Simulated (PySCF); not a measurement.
**Solver options tried on BeP⁻**

The same problem is solved with other solver options, one edit a run.

Computed with PySCF 2.14.0. Level: method and basis as typed in the scripts.

3 further runs of the same task are left out: 3 that didn't finish.

## (1) The starting structure

BeP⁻: 2 atoms, charge -1, spin multiplicity 1.

Bond lengths: Be1–P2 2.125 Å.

## (2) The base run

The input, input.py:

```python
from pyscf import gto, dft

mol = gto.M(
    atom='Be 0 0 0; P 0 0 2.125',
    basis='6-31g*',
    charge=-1,
    spin=0,
    verbose=3,
)
mf = dft.RKS(mol, xc='wb97')
mf.kernel()
mf.analyze()
print('orbital energies (hartree):', mf.mo_energy[..., max(0, mol.nelec[1]-3):mol.nelec[0]+3].round(4))
```

Started as:

```console
$ OMP_NUM_THREADS=1 python input.py
```

Its log is not repeated here.

In short: E(SCF) = -355.939622 Eh.

The bond length is a typed value, not an optimised one. The dipole of an ion depends on the origin.

## (3) Second-order solver on

Edit 1 changes second-order solver: off → on.

Edit input.py of step 2 so:

```diff
@@ -10,2 +10,3 @@
 mf = dft.RKS(mol, xc='wb97')
+mf = mf.newton()
 mf.kernel()
```

Started as:

```console
$ OMP_NUM_THREADS=1 python input.py
```

Standard output:

```text
converged SCF energy = -355.939622300888
**** MO energy ****
MO #1   energy= -76.3178429408529  occ= 2
MO #2   energy= -6.27927348017333  occ= 2
MO #3   energy= -4.48728216310077  occ= 2
MO #4   energy= -4.4774017853737   occ= 2
MO #5   energy= -4.4774017853737   occ= 2
MO #6   energy= -3.90691730249362  occ= 2
MO #7   energy= -0.417752679930103 occ= 2
MO #8   energy= -0.128817441660656 occ= 2
MO #9   energy= -0.0525980745859215 occ= 2
MO #10  energy= -0.0525980745859212 occ= 2
MO #11  energy= 0.151458782249811  occ= 0
MO #12  energy= 0.260984288069549  occ= 0
MO #13  energy= 0.260984288069551  occ= 0
MO #14  energy= 0.375654621102679  occ= 0
MO #15  energy= 0.561445783613256  occ= 0
MO #16  energy= 0.577383349624792  occ= 0
MO #17  energy= 0.591265626071467  occ= 0
MO #18  energy= 0.591265626071478  occ= 0
MO #19  energy= 0.656407305791305  occ= 0
MO #20  energy= 0.688268868294126  occ= 0
MO #21  energy= 0.68826886829413   occ= 0
MO #22  energy= 0.81689145713735   occ= 0
MO #23  energy= 0.991918081949228  occ= 0
MO #24  energy= 0.99191808194923   occ= 0
MO #25  energy= 1.08586191735279   occ= 0
MO #26  energy= 1.08587022338669   occ= 0
MO #27  energy= 1.16695744991232   occ= 0
MO #28  energy= 1.20043550950176   occ= 0
MO #29  energy= 1.20044100604365   occ= 0
MO #30  energy= 1.36339898285122   occ= 0
MO #31  energy= 1.36339898285123   occ= 0
MO #32  energy= 1.64381201384029   occ= 0
 ** Mulliken atomic charges  **
charge of    0Be =      0.29938
charge of    1P =     -1.29938

WARN: System has nonzero charge -1; the dipole moment is origin-dependent.
Location of origin: [0. 0. 0.]

Dipole moment(X, Y, Z, Debye):  0.00000,  0.00000, -9.37141
orbital energies (hartree): [-0.1288 -0.0526 -0.0526  0.1515  0.261   0.261 ]
```

Run time: 4.2 s. Hardware: 1 thread of Arm Neoverse V1, shared host.

This run: E(SCF) = -355.939622 Eh (no change).

## (4) Convergence threshold 1e-13 hartree

Edit 2 changes convergence threshold: default → 1e-13 hartree.

Edit input.py of step 2 so:

```diff
@@ -10,2 +10,3 @@
 mf = dft.RKS(mol, xc='wb97')
+mf.conv_tol = 1e-13
 mf.kernel()
```

Started as:

```console
$ OMP_NUM_THREADS=1 python input.py
```

Standard output:

```text
converged SCF energy = -355.939622300947
**** MO energy ****
MO #1   energy= -76.3178443650985  occ= 2
MO #2   energy= -6.27927491004177  occ= 2
MO #3   energy= -4.48728375338929  occ= 2
MO #4   energy= -4.47740311865236  occ= 2
MO #5   energy= -4.47740311865234  occ= 2
MO #6   energy= -3.90691805469419  occ= 2
MO #7   energy= -0.417753769020926 occ= 2
MO #8   energy= -0.128818029546921 occ= 2
MO #9   energy= -0.0525990449396614 occ= 2
MO #10  energy= -0.0525990449396601 occ= 2
MO #11  energy= 0.151458057527223  occ= 0
MO #12  energy= 0.260983790263601  occ= 0
MO #13  energy= 0.260983790263603  occ= 0
MO #14  energy= 0.375654329867665  occ= 0
MO #15  energy= 0.561445541662044  occ= 0
MO #16  energy= 0.577382102221447  occ= 0
MO #17  energy= 0.591264936844365  occ= 0
MO #18  energy= 0.591264936844366  occ= 0
MO #19  energy= 0.656407115873262  occ= 0
MO #20  energy= 0.68826842990386   occ= 0
MO #21  energy= 0.688268429903867  occ= 0
MO #22  energy= 0.816890215503486  occ= 0
MO #23  energy= 0.991916912367841  occ= 0
MO #24  energy= 0.991916912367843  occ= 0
MO #25  energy= 1.08586118521484   occ= 0
MO #26  energy= 1.08586949127775   occ= 0
MO #27  energy= 1.16695645341794   occ= 0
MO #28  energy= 1.20043450230455   occ= 0
MO #29  energy= 1.20043999906548   occ= 0
MO #30  energy= 1.36339762130574   occ= 0
MO #31  energy= 1.36339762130574   occ= 0
MO #32  energy= 1.64381050639836   occ= 0
 ** Mulliken atomic charges  **
charge of    0Be =      0.29939
charge of    1P =     -1.29939

WARN: System has nonzero charge -1; the dipole moment is origin-dependent.
Location of origin: [0. 0. 0.]

Dipole moment(X, Y, Z, Debye):  0.00000,  0.00000, -9.37141
orbital energies (hartree): [-0.1288 -0.0526 -0.0526  0.1515  0.261   0.261 ]
```

Run time: 2.4 s. Hardware: 1 thread of Arm Neoverse V1, shared host.

Result: E(SCF) = -355.939622 Eh (no change).

## (5) All runs together

```tsv
run	E(SCF) (hartree)	from base (eV)	gap (eV)
base	-355.939622	0	5.55
second-order solver on	-355.939622	0.0000	5.55
convergence threshold 1e-13 hartree	-355.939622	0.0000	5.55
```

Wall time on 1 thread of Arm Neoverse V1, shared host, start-up included: base 2.2 s; second-order solver on 4.2 s; convergence threshold 1e-13 hartree 2.4 s.

In words: The SCF energy stays the same, to the digits that matter, with second-order solver on or convergence threshold 1e-13 hartree.
